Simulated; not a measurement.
# Na5Ir: what a guessed cell relaxes into, part 2 of 3

Where does this trial cell of Na5Ir go when cell and atoms are let free, and does the end survive a random kick?

DFT PBE, scalar-relativistic, plane waves, PAW.

**4. Spin check on a coarse mesh**

Contents of input.yaml:

```yaml
crystal:
  lattice:
    - [2.8548443519, 1.6482451551, 5.1098199876]
    - [-2.8548443519, 1.6482451551, 5.1098199876]
    - [0.0, -3.2964903101, 5.1098199876]
  atoms:
    - { symbol: Na, position: [0.6584850574, 0.6584850574, 0.6584850574] }
    - { symbol: Na, position: [0.3415149426, 0.3415149426, 0.3415149426] }
    - { symbol: Na, position: [0.5, 0.1329741579, 0.8670258421] }
    - { symbol: Na, position: [0.8670258421, 0.5, 0.1329741579] }
    - { symbol: Na, position: [0.1329741579, 0.8670258421, 0.5] }
    - { symbol: Ir, position: [0.0, 0.0, 0.0], spin: 1.0 }
basis:
  ecutwfc: 420
kpoints:
  mp_grid: { grid: [6, 6, 6] }
hamiltonian:
  xc: pbe
scf:
  occupations: { method: gaussian, width: 0.1 }
  lower_state_search: "off"
output:
  forces: true
  stress: true
  eigenvalues: true
  populations: true
magnetization:
  spin_polarized: true
```

Started as:

```sh
dft run input.yaml --threads 1 --pin off --max-ram 2560MiB --backend cpu --events-out ev --progress --plain --runs-dir out
```

Log, shortened:

```text
[...]
SCF converged after 15 iterations
Magnetization: 0.0000 μB (31.0000 up, 31.0000 down)
Absolute magnetization: 0.0000 μB (∫|ρ↑−ρ↓|, with the PAW one-centre terms)
Spin contamination: 0.0000 ħ² per cell (⟨S²⟩ above its minimum at these occupations)
[...]
       -0.000000       0.148185       0.000000
        0.000000       0.000000       0.271127
  P = ⅓ Tr σ = 0.1892 GPa (1.892 kbar)
--- Band table (eV; the first three rows and the last of 64) ---
[...]
--- Löwdin populations: 6 sites ---
  site symbol       q [e]    m [muB]
     0     Na      8.7312     0.0000
     1     Na      8.7312     0.0000
     2     Na      8.7548     0.0000
     3     Na      8.7548     0.0000
     4     Na      8.7548     0.0000
     5     Ir     17.9232    -0.0000
  spilling = 0.005645 (of n_electrons = 62.000000)
```

It took 75 s on 1 thread of Intel Xeon at 2.50GHz (Skylake/Cascade Lake), shared host; peak memory 0.56 GiB.

Site by site:

```
atom  Löwdin electrons
 Na1              8.73
 Na2              8.73
 Na3              8.75
 Na4              8.75
 Na5              8.75
 Ir6             17.92
```

The Löwdin counts miss 0.35 of the 62 electrons, which the atomic orbitals do not span, so they are no charges.

The same cell is solved with trial moments on Ir. The largest site moment that stays is 0.00 μB and the cell's total 0.00 μB. The workflow keeps spin only above 0.25 μB on a site, so the next run goes without spin.

**5. Final relaxation**

The end of the coarse run is made exact in the group found at a tolerance of 0.06 Å and reduced to its primitive cell.

Changes to input.yaml since step 4:

```diff
@@ -11,3 +11,3 @@
     - { symbol: Na, position: [0.1329741579, 0.8670258421, 0.5] }
-    - { symbol: Ir, position: [0.0, 0.0, 0.0], spin: 1.0 }
+    - { symbol: Ir, position: [0.0, 0.0, 0.0] }
 basis:
@@ -15,3 +15,3 @@
 kpoints:
-  mp_grid: { grid: [6, 6, 6] }
+  mp_grid: { grid: [12, 12, 12] }
 hamiltonian:
@@ -20,3 +20,2 @@
   occupations: { method: gaussian, width: 0.1 }
-  lower_state_search: "off"
 output:
@@ -25,4 +24,6 @@
   eigenvalues: true
-  populations: true
-magnetization:
-  spin_polarized: true
+relax:
+  adjacent_minimum: "off"
+  f_tol: 0.01
+  max_steps: 80
+  cell: { stress_tol: 0.05 }
```

Started as:

```sh
dft run input.yaml --threads 1 --pin off --max-ram 2560MiB --backend cpu --events-out ev --progress --plain --runs-dir out
```

Log:

```text
Warning: RAYON_NUM_THREADS=1 ignored (pool sized by the plan → 1); use --threads N
[... 9 set-up lines as earlier in the session ...]
Crystal: 6 atoms, lattice volume = 144.265 Å³
Basis set: ecut = 420 eV, 2819 PW (Γ), exchange–correlation on 90×90×90 points (8 copies of the dense FFT grid, shifted against one another)
Bands: 38, of which v1, the nominal top of the filled ones, is band 31 counted from 1 (30 counted from 0)
[... 1 set-up line as earlier in the session ...]
Space group: R32 (ITA 155), of the structure as read, at distance tolerance 5.2e-5 Å
k-points: 189 of 1728 (time reversal used)
[... 8 set-up lines as earlier in the session ...]
SCF iter   1: F=—  HF=-19365.285229 eV  |F-HF|=—  |Δ(HF+E_count)|=         —  Δρ=4.16e-3  dr2=5.15e-2  ethr=1.77e-3  ⟨swp⟩=6.3  Hψ=25141  notcnv=0
preconditioner: auto → Kerker (q_TF=auto, 2.370 Å⁻¹)  [metal: Δε(μ)=0.006 eV  Ē_g=4.166 eV  σ=0.100 eV  W_gap=0.04  n_scr=26 (ndim 8)  ℏωp=11.6 eV  f_vac=0.000  D(μ)=1.65/eV (n_scr^D=8)]
SCF iter   2: F=—  HF=-19365.282611 eV  |F-HF|=—  |Δ(HF+E_count)|=   2.62e-3  Δρ=1.87e-3  dr2=1.26e-2  ethr=8.31e-5  ⟨swp⟩=1.0  Hψ=8699  notcnv=0
SCF iter   3: F=—  HF=-19365.281530 eV  |F-HF|=—  |Δ(HF+E_count)|=   1.08e-3  Δρ=3.49e-4  dr2=7.01e-4  ethr=2.03e-5  ⟨swp⟩=2.0  Hψ=7553  notcnv=0
SCF iter   4: F=—  HF=-19365.281377 eV  |F-HF|=—  |Δ(HF+E_count)|=   1.53e-4  Δρ=1.21e-4  dr2=5.89e-5  ethr=1.13e-6  ⟨swp⟩=2.0  Hψ=7892  notcnv=0
SCF iter   5: F=—  HF=-19365.281486 eV  |F-HF|=—  |Δ(HF+E_count)|=   1.09e-4  Δρ=4.75e-5  dr2=7.19e-6  ethr=9.50e-8  ⟨swp⟩=2.0  Hψ=8109  notcnv=0
SCF iter   6: F=—  HF=-19365.281484 eV  |F-HF|=—  |Δ(HF+E_count)|=   2.30e-6  Δρ=2.08e-5  dr2=1.37e-6  ethr=1.16e-8  ⟨swp⟩=2.7  Hψ=11307  notcnv=0
SCF iter   7: F=-19365.281483 eV  HF=-19365.281483 eV  |F-HF|=4.88e-8  |Δ(HF+E_count)|=   3.75e-7  Δρ=7.71e-6  dr2=9.79e-8  ethr=1.61e-10  ⟨swp⟩=6.4  Hψ=31113  notcnv=0
SCF 1 converged in 7 iterations: F = -19365.281483 eV  dr2 = 9.79e-8
relax step   1: F+E_penalty+E_count = -19365.28148317 eV  Δ(F+E_penalty+E_count) = +0.000e0 eV  max|allowed force component| = 2.214e-2 eV/Å  Δτ_max = 0.0000 Å  P = +0.182 GPa  Ω = 144.265 Å³  (7 SCF iters, dr2 threshold 1.00e-7 eV, accepted)
Crystal: 6 atoms, lattice volume = 144.944 Å³
[... 2 set-up lines as earlier in the session ...]
iter 1 solved again at ethr=1.17e-6 eV; its pass at ethr=3.10e-3 eV (dr2=7.27e-4 eV) is discarded
SCF iter   1: F=—  HF=-19365.282569 eV  |F-HF|=—  |Δ(HF+E_count)|=         —  Δρ=5.84e-4  dr2=8.29e-4  ethr=1.17e-6  ⟨swp⟩=2.9  Hψ=31196  notcnv=0
preconditioner: auto → Kerker (q_TF=auto, 2.368 Å⁻¹)  [metal: Δε(μ)=0.026 eV  Ē_g=4.114 eV  σ=0.100 eV  W_gap=0.14  n_scr=26 (ndim 8)  ℏωp=11.5 eV  f_vac=0.000  D(μ)=1.69/eV (n_scr^D=8)]
SCF iter   2: F=—  HF=-19365.282481 eV  |F-HF|=—  |Δ(HF+E_count)|=   8.78e-5  Δρ=2.88e-4  dr2=2.00e-4  ethr=1.17e-6  ⟨swp⟩=1.0  Hψ=7183  notcnv=0
SCF iter   3: F=—  HF=-19365.282445 eV  |F-HF|=—  |Δ(HF+E_count)|=   3.60e-5  Δρ=3.71e-5  dr2=4.65e-6  ethr=3.22e-7  ⟨swp⟩=1.1  Hψ=7231  notcnv=0
SCF iter   4: F=—  HF=-19365.282569 eV  |F-HF|=—  |Δ(HF+E_count)|=   1.24e-4  Δρ=1.58e-5  dr2=5.45e-7  ethr=7.51e-9  ⟨swp⟩=2.0  Hψ=9707  notcnv=0
iter 5 did not close the SCF: its close was put off for the readings that it lacked (scf_convergence_deferred on its scf_iter line)
SCF iter   5: F=-19365.282569 eV  HF=-19365.282569 eV  |F-HF|=8.67e-8  |Δ(HF+E_count)|=   9.99e-8  Δρ=6.62e-6  dr2=1.40e-7  ethr=8.79e-10  ⟨swp⟩=2.0  Hψ=11817  notcnv=0
SCF iter   6: F=-19365.282569 eV  HF=-19365.282569 eV  |F-HF|=6.06e-9  |Δ(HF+E_count)|=   2.66e-8  Δρ=1.98e-6  dr2=1.39e-8  ethr=2.26e-10  ⟨swp⟩=2.0  Hψ=25103  notcnv=0
SCF 2 converged in 6 iterations: F = -19365.282569 eV  dr2 = 1.39e-8
relax step   2: F+E_penalty+E_count = -19365.28256906 eV  Δ(F+E_penalty+E_count) = -1.086e-3 eV  max|allowed force component| = 1.292e-2 eV/Å  Δτ_max = 0.0081 Å  P = +0.091 GPa  Ω = 144.944 Å³  energy of the carried Pulay correction = -3.411e-5 eV  (6 SCF iters, dr2 threshold 1.92e-7 eV, accepted)
Crystal: 6 atoms, lattice volume = 145.757 Å³
Basis set: ecut = 420 eV, 2831 PW (Γ), exchange–correlation on 90×90×90 points (8 copies of the dense FFT grid, shifted against one another)
iter 1 solved again at ethr=2.55e-6 eV; its pass at ethr=3.10e-3 eV (dr2=1.58e-3 eV) is discarded
SCF iter   1: F=—  HF=-19365.283319 eV  |F-HF|=—  |Δ(HF+E_count)|=         —  Δρ=9.41e-4  dr2=1.64e-3  ethr=2.55e-6  ⟨swp⟩=2.0  Hψ=27039  notcnv=0
preconditioner: auto → Kerker (q_TF=auto, 2.366 Å⁻¹)  [metal: Δε(μ)=0.023 eV  Ē_g=4.099 eV  σ=0.100 eV  W_gap=0.13  n_scr=26 (ndim 8)  ℏωp=11.5 eV  f_vac=0.000  D(μ)=1.70/eV (n_scr^D=8)]
SCF iter   2: F=—  HF=-19365.283108 eV  |F-HF|=—  |Δ(HF+E_count)|=   2.12e-4  Δρ=4.97e-4  dr2=4.43e-4  ethr=2.55e-6  ⟨swp⟩=1.0  Hψ=7182  notcnv=0
SCF iter   3: F=—  HF=-19365.283017 eV  |F-HF|=—  |Δ(HF+E_count)|=   9.06e-5  Δρ=5.25e-5  dr2=5.72e-6  ethr=7.15e-7  ⟨swp⟩=2.6  Hψ=10154  notcnv=0
SCF iter   4: F=—  HF=-19365.283151 eV  |F-HF|=—  |Δ(HF+E_count)|=   1.34e-4  Δρ=2.14e-5  dr2=7.51e-7  ethr=9.23e-9  ⟨swp⟩=2.1  Hψ=11158  notcnv=0
SCF iter   5: F=—  HF=-19365.283151 eV  |F-HF|=—  |Δ(HF+E_count)|=   1.71e-7  Δρ=7.17e-6  dr2=1.84e-7  ethr=1.21e-9  ⟨swp⟩=2.0  Hψ=11507  notcnv=0
SCF iter   6: F=-19365.283151 eV  HF=-19365.283151 eV  |F-HF|=2.39e-8  |Δ(HF+E_count)|=   2.51e-8  Δρ=2.64e-6  dr2=3.49e-8  ethr=5.99e-11  ⟨swp⟩=2.4  Hψ=24687  notcnv=0
SCF 3 converged in 6 iterations: F = -19365.283151 eV  dr2 = 3.49e-8
relax step   3: F+E_penalty+E_count = -19365.28315054 eV  Δ(F+E_penalty+E_count) = -5.815e-4 eV  max|allowed force component| = 5.548e-3 eV/Å  Δτ_max = 0.0135 Å  P = -0.010 GPa  Ω = 145.757 Å³  energy of the carried Pulay correction = -7.472e-5 eV  (6 SCF iters, dr2 threshold 3.71e-8 eV, accepted)
Crystal: 6 atoms, lattice volume = 145.801 Å³
Basis set: ecut = 420 eV, 2843 PW (Γ), exchange–correlation on 90×90×90 points (8 copies of the dense FFT grid, shifted against one another)
iter 1 solved again at ethr=5.90e-7 eV; its pass at ethr=3.10e-3 eV (dr2=3.66e-4 eV) is discarded
SCF iter   1: F=—  HF=-19365.283223 eV  |F-HF|=—  |Δ(HF+E_count)|=         —  Δρ=4.71e-4  dr2=3.55e-4  ethr=5.90e-7  ⟨swp⟩=2.2  Hψ=31303  notcnv=0
preconditioner: auto → Kerker (q_TF=auto, 2.366 Å⁻¹)  [metal: Δε(μ)=0.024 eV  Ē_g=4.097 eV  σ=0.100 eV  W_gap=0.13  n_scr=26 (ndim 8)  ℏωp=11.5 eV  f_vac=0.000  D(μ)=1.69/eV (n_scr^D=8)]
SCF iter   2: F=—  HF=-19365.283167 eV  |F-HF|=—  |Δ(HF+E_count)|=   5.59e-5  Δρ=2.57e-4  dr2=1.19e-4  ethr=5.72e-7  ⟨swp⟩=1.0  Hψ=7182  notcnv=0
SCF iter   3: F=—  HF=-19365.283135 eV  |F-HF|=—  |Δ(HF+E_count)|=   3.13e-5  Δρ=3.06e-5  dr2=4.06e-6  ethr=1.92e-7  ⟨swp⟩=2.3  Hψ=11375  notcnv=0
SCF iter   4: F=—  HF=-19365.283260 eV  |F-HF|=—  |Δ(HF+E_count)|=   1.25e-4  Δρ=1.28e-5  dr2=3.99e-7  ethr=6.54e-9  ⟨swp⟩=1.9  Hψ=7731  notcnv=0
SCF iter   5: F=—  HF=-19365.283260 eV  |F-HF|=—  |Δ(HF+E_count)|=   6.36e-8  Δρ=3.77e-6  dr2=3.65e-8  ethr=6.44e-10  ⟨swp⟩=2.6  Hψ=11223  notcnv=0
SCF iter   6: F=-19365.283260 eV  HF=-19365.283260 eV  |F-HF|=3.54e-9  |Δ(HF+E_count)|=   1.88e-9  Δρ=1.97e-6  dr2=6.14e-9  ethr=1.07e-11  ⟨swp⟩=4.0  Hψ=24644  notcnv=0
SCF 4 converged in 6 iterations: F = -19365.283260 eV  dr2 = 6.14e-9
relax step   4: F+E_penalty+E_count = -19365.28325994 eV  Δ(F+E_penalty+E_count) = -1.094e-4 eV  max|allowed force component| = 1.865e-3 eV/Å  Δτ_max = 0.0090 Å  P = +0.004 GPa  Ω = 145.801 Å³  energy of the carried Pulay correction = -7.693e-5 eV  (6 SCF iters, dr2 threshold 6.62e-9 eV, accepted)
Initial wavefunctions: pseudopotential atomic-orbital guess (no wavefunctions were taken with the density)
iter 1 solved again at ethr=7.74e-8 eV; its pass at ethr=3.10e-3 eV (dr2=4.80e-5 eV) is discarded
SCF iter   1: F=—  HF=-19365.282309 eV  |F-HF|=—  |Δ(HF+E_count)|=         —  Δρ=2.25e-4  dr2=1.56e-6  ethr=7.74e-8  ⟨swp⟩=3.0  Hψ=41513  notcnv=0
preconditioner: auto → Kerker (q_TF=auto, 2.366 Å⁻¹)  [metal: Δε(μ)=0.025 eV  Ē_g=4.094 eV  σ=0.100 eV  W_gap=0.14  n_scr=26 (ndim 8)  ℏωp=11.5 eV  f_vac=0.000  D(μ)=1.69/eV (n_scr^D=8)]
SCF iter   2: F=—  HF=-19365.283104 eV  |F-HF|=—  |Δ(HF+E_count)|=   7.95e-4  Δρ=1.14e-4  dr2=4.20e-7  ethr=2.52e-9  ⟨swp⟩=2.0  Hψ=8362  notcnv=0
SCF iter   3: F=—  HF=-19365.283330 eV  |F-HF|=—  |Δ(HF+E_count)|=   2.27e-4  Δρ=5.24e-6  dr2=2.23e-8  ethr=6.78e-10  ⟨swp⟩=2.4  Hψ=11761  notcnv=0
SCF iter   4: F=—  HF=-19365.283331 eV  |F-HF|=—  |Δ(HF+E_count)|=   3.58e-7  Δρ=1.30e-6  dr2=6.78e-9  ethr=3.60e-11  ⟨swp⟩=1.0  Hψ=7182  notcnv=0
SCF iter   5: F=—  HF=-19365.283331 eV  |F-HF|=—  |Δ(HF+E_count)|=  2.18e-10  Δρ=3.99e-7  dr2=8.37e-10  ethr=1.09e-11  ⟨swp⟩=1.2  Hψ=7250  notcnv=0
SCF iter   6: F=-19365.283331 eV  HF=-19365.283331 eV  |F-HF|=3.27e-11  |Δ(HF+E_count)|=  1.06e-10  Δρ=1.64e-7  dr2=5.89e-11  ethr=1.00e-12  ⟨swp⟩=3.1  Hψ=26704  notcnv=0
SCF 5 converged in 6 iterations: F = -19365.283331 eV  dr2 = 5.89e-11
relax step   5: F+E_penalty+E_count = -19365.28333072 eV  Δ(F+E_penalty+E_count) = -7.078e-5 eV  max|allowed force component| = 1.867e-3 eV/Å  Δτ_max = 0.0000 Å  P = +0.003 GPa  Ω = 145.801 Å³  stress off target by 2.58e-2 GPa  SCF on the basis re-selected at this cell (its energy is not comparable with the rows above)  (6 SCF iters)
basis re-selected at this cell: Δ(F+E_penalty+E_count) = -7.078e-5 eV, ΔP = -0.001 GPa vs the last step (what re-selecting the basis moved, of the pressure what is left beyond the Pulay correction that the steps carried, after the strain that the cell walked since its last selection, with what the two solves' SCF thresholds leave and, on support functions, any second-order correction that the steps lacked; it is no measure of the basis error at this ecutwfc). This SCF's stress stands 2.58e-2 GPa from its target on what of the cell is left free (relax.cell.stress_tol is 5.00e-2 GPa) and its largest allowed force component is 1.87e-3 eV/Å (relax.f_tol is 1.00e-2 eV/Å): within both
SCF converged after 6 iterations
Free energy (F): -19365.283331 eV
Harris-Foulkes:  -19365.283331 eV  (|F-HF|=3.27e-11)
Internal energy: -19365.274899 eV  (E = F + TS)
E sigma→0 (E₀):  -19365.279115 eV
Entropy (-TS):   -0.008432 eV (-1.405 meV/atom)
Fermi energy:    4.893937 eV
--- Per-component energies (eV) ---
  E_band       = -1426.350110
  E_kinetic    = 1227.056093
  E_local      = -8659.603964  (includes V_loc(G=0)·N_el)
  E_nonlocal   = 652.621732
  E_hartree    = 3166.133734
  E_xc         = -460.073176
  E_vxc        = -546.614949  (∫ρ·V_xc dr)
  E_paw        = -10539.828160  (= ΣΔE_a)
  E_vpaw       = -432.076483  (= ΣTr[D̂ρ^β])
  E_aug_tail   = -0.000100  (compensation charges beyond the density's cutoff)
  E_ewald      = -4751.581057
  E_smearing   = -0.008432  (= −TS)
  E_closure    = 0.000000  (closes the sum)
  Σ components = -19365.283331   (vs F -19365.283331, Δ=0.00e0)
--- Forces (eV/Å), atoms counted from 1 ---
  atom   1  Na     0.00000000    -0.00000000    -0.00186749
  atom   2  Na     0.00000000     0.00000000     0.00186749
  atom   3  Na     0.00013204    -0.00022870     0.00000000
  atom   4  Na     0.00013204     0.00022870    -0.00000000
  atom   5  Na    -0.00026408     0.00000000     0.00000000
  atom   6  Ir     0.00000000     0.00000000    -0.00000000
  max |Σ_I F_I| component: 2.57e-17 eV/Å
--- Stress (GPa, compression-positive) ---
       -0.008889       0.000000       0.000000
        0.000000      -0.008889       0.000000
        0.000000       0.000000       0.025790
  P = ⅓ Tr σ = 0.0027 GPa (0.027 kbar)
--- Band table (eV; the first three rows and the last of 189) ---
  k-point 0: bands = ["-85.1487", "-47.5381", "-47.5273", "-47.5273", "-47.3599", "-47.3553", "-42.0826", "-42.0523", "-42.0523", "-19.5635", "-19.5186", "-19.5186", "-19.4857", "-19.4589", "-19.4589", "-19.4354", "-19.3806", "-19.3806", "-19.3272", "-19.3177", "-19.2734", "-19.2734", "-19.2361", "-19.2361", "0.6836", "3.9972", "4.1453", "4.1453", "4.2587", "4.2587", "6.3034", "6.4982", "7.4427", "7.4427", "7.6279", "8.7870", "8.8867", "8.8867"]
  k-point 1: bands = ["-85.1487", "-47.5379", "-47.5275", "-47.5273", "-47.3598", "-47.3554", "-42.0826", "-42.0523", "-42.0523", "-19.5634", "-19.5204", "-19.5167", "-19.4837", "-19.4601", "-19.4592", "-19.4343", "-19.3818", "-19.3807", "-19.3274", "-19.3181", "-19.2737", "-19.2728", "-19.2367", "-19.2359", "0.7321", "4.0036", "4.1278", "4.1529", "4.2503", "4.2555", "6.0212", "6.5884", "7.2901", "7.4440", "7.6150", "8.4193", "8.9544", "9.1176"]
  k-point 2: bands = ["-85.1487", "-47.5374", "-47.5279", "-47.5274", "-47.3596", "-47.3556", "-42.0826", "-42.0523", "-42.0523", "-19.5629", "-19.5242", "-19.5116", "-19.4796", "-19.4632", "-19.4601", "-19.4312", "-19.3848", "-19.3815", "-19.3278", "-19.3192", "-19.2736", "-19.2717", "-19.2385", "-19.2355", "0.8758", "4.0073", "4.0853", "4.1619", "4.2327", "4.2596", "5.4778", "6.5687", "7.0965", "7.3457", "7.7711", "7.9776", "8.8740", "9.3699"]
  k-point 188: bands = ["-85.1487", "-47.5380", "-47.5273", "-47.5273", "-47.3600", "-47.3553", "-42.0825", "-42.0523", "-42.0523", "-19.5579", "-19.5199", "-19.5199", "-19.4793", "-19.4566", "-19.4566", "-19.4188", "-19.3791", "-19.3791", "-19.3434", "-19.3330", "-19.2752", "-19.2752", "-19.2369", "-19.2369", "1.8118", "2.6829", "4.0768", "4.1231", "4.1231", "4.3230", "4.3230", "7.1105", "7.1105", "7.4298", "7.5233", "8.4892", "8.4892", "10.8320"]
--- Relaxed structure (4 steps of the walk, 4 accepted, 1 SCFs on fresh bases) ---
  F+E_penalty+E_count = -19365.28333072 eV   max|allowed force component| = 1.867e-3 eV/Å   (the final SCF, on the basis selected at the relaxed cell)
  cell:  # Å, volume = 145.8013 Å³
    - [2.8673159530512744, 1.6554456373625597, 5.119408219019877]
    - [-2.8673159530512744, 1.6554456373625597, 5.119408219019877]
    - [-4.6381322598323686e-35, -3.3108912746750256, 5.1194082190360755]
  atoms:
    - { symbol: Na, position: [0.6570952916668661, 0.6570952916668661, 0.6570952916668662] }
    - { symbol: Na, position: [0.34290470833313363, 0.34290470833313363, 0.3429047083331337] }
    - { symbol: Na, position: [0.5, 0.12761059127097207, 0.8723894087290278] }
    - { symbol: Na, position: [0.8723894087290276, 0.49999999999999967, 0.12761059127097207] }
    - { symbol: Na, position: [0.12761059127097185, 0.8723894087290278, 0.49999999999999983] }
    - { symbol: Ir, position: [1.0127367509083632e-19, -1.0127367509083637e-19, -2.669684190130507e-35] }
```

It took 12 min on 1 thread of Intel Xeon at 2.50GHz (Skylake/Cascade Lake), shared host; peak memory 0.98 GiB.

The steps of the relaxation:

```csv
step,E - E(step 1) (eV/cell),largest force component (eV/Å),pressure (GPa),volume (Å³)
1,0.0000,0.0221,0.18,144.27
2,-0.0011,0.0129,0.09,144.94
3,-0.0017,0.0055,-0.01,145.76
4,-0.0018,0.0019,0.00,145.80
5,-0.0018,0.0019,0.00,145.80
```

Step 1 is the start. Step 5 repeats the geometry before it on a plane-wave basis chosen anew for that cell, so its energy need not be comparable with the rows above.

Lengths and angles in the start's conventional setting:

|  | before | after | change |
| --- | --- | --- | --- |
| a (Å) | 5.710 | 5.735 | +0.4 % |
| b (Å) | 5.710 | 5.735 | +0.4 % |
| c (Å) | 15.329 | 15.358 | +0.2 % |
| volume (Å³/atom) | 24.04 | 24.30 | +1.1 % |
| shortest distance (Å) | 3.134 | 3.135 | 0.0 % |
| space group (0.01 Å) | R32 | R32 | same |

Forces and stress were held to the start's 6 operations: a distortion of lower symmetry was not tested.

**6. Variant: occupations.method fermi_dirac, occupations.width 0.01, n_extra_bands 32**

Contents of input.yaml:

```yaml
crystal:
  lattice:
    - [2.8673159531, 1.6554456374, 5.119408219]
    - [-2.8673159531, 1.6554456374, 5.119408219]
    - [0.0, -3.3108912747, 5.119408219]
  atoms:
    - { symbol: Na, position: [0.6570952917, 0.6570952917, 0.6570952917] }
    - { symbol: Na, position: [0.3429047083, 0.3429047083, 0.3429047083] }
    - { symbol: Na, position: [0.5, 0.1276105913, 0.8723894087] }
    - { symbol: Na, position: [0.8723894087, 0.5, 0.1276105913] }
    - { symbol: Na, position: [0.1276105913, 0.8723894087, 0.5] }
    - { symbol: Ir, position: [0.0, 0.0, 0.0] }
basis:
  ecutwfc: 420
kpoints:
  mp_grid: { grid: [12, 12, 12] }
hamiltonian:
  xc: pbe
scf:
  occupations: { method: fermi_dirac, width: 0.01 }
  n_extra_bands: 32
output:
  forces: true
  eigenvalues: true
  stress: true
```

Started as:

```sh
dft run input.yaml --threads 1 --pin off --max-ram 2560MiB --backend cpu --events-out ev --progress --plain --runs-dir out
```

Log, shortened:

```text
Warning: RAYON_NUM_THREADS=1 ignored (pool sized by the plan → 1); use --threads N
scf.n_extra_bands = 32 over 31 filled bands (N_el = 62.0): the run solves 63 bands
[...]
[... 4 set-up lines as earlier in the session ...]
[...]
Crystal: 6 atoms, lattice volume = 145.801 Å³
[...]
  atom   3  Na    -0.00027702     0.00047982    -0.00000000
  atom   4  Na    -0.00027702    -0.00047982     0.00000000
  atom   5  Na     0.00055405     0.00000000     0.00000000
  atom   6  Ir    -0.00000000     0.00000000    -0.00000000
[...]
--- Stress (GPa, compression-positive) ---
       -0.005690       0.000000       0.000000
        0.000000      -0.005690       0.000000
        0.000000       0.000000       0.016403
  P = ⅓ Tr σ = 0.0017 GPa (0.017 kbar)
--- Band table (eV; the first three rows and the last of 189) ---
[...]
```

It took 3.5 min on 1 thread of Intel Xeon at 2.50GHz (Skylake/Cascade Lake), shared host; peak memory 1.4 GiB.

```
    run     ending        energy change  pressure (GPa)  gap (eV)  force (eV/Å)  cycles     time
 step 5  converged                    0             0.0      0.00          0.00       -   12 min
variant  converged  +0.1 meV/atom (σ→0)             0.0      0.00          0.00       7  3.5 min
```

Changing the smearing and band count leaves the energy as it was (+0.1 meV/atom).

(Part 2 of 3 ends here.)
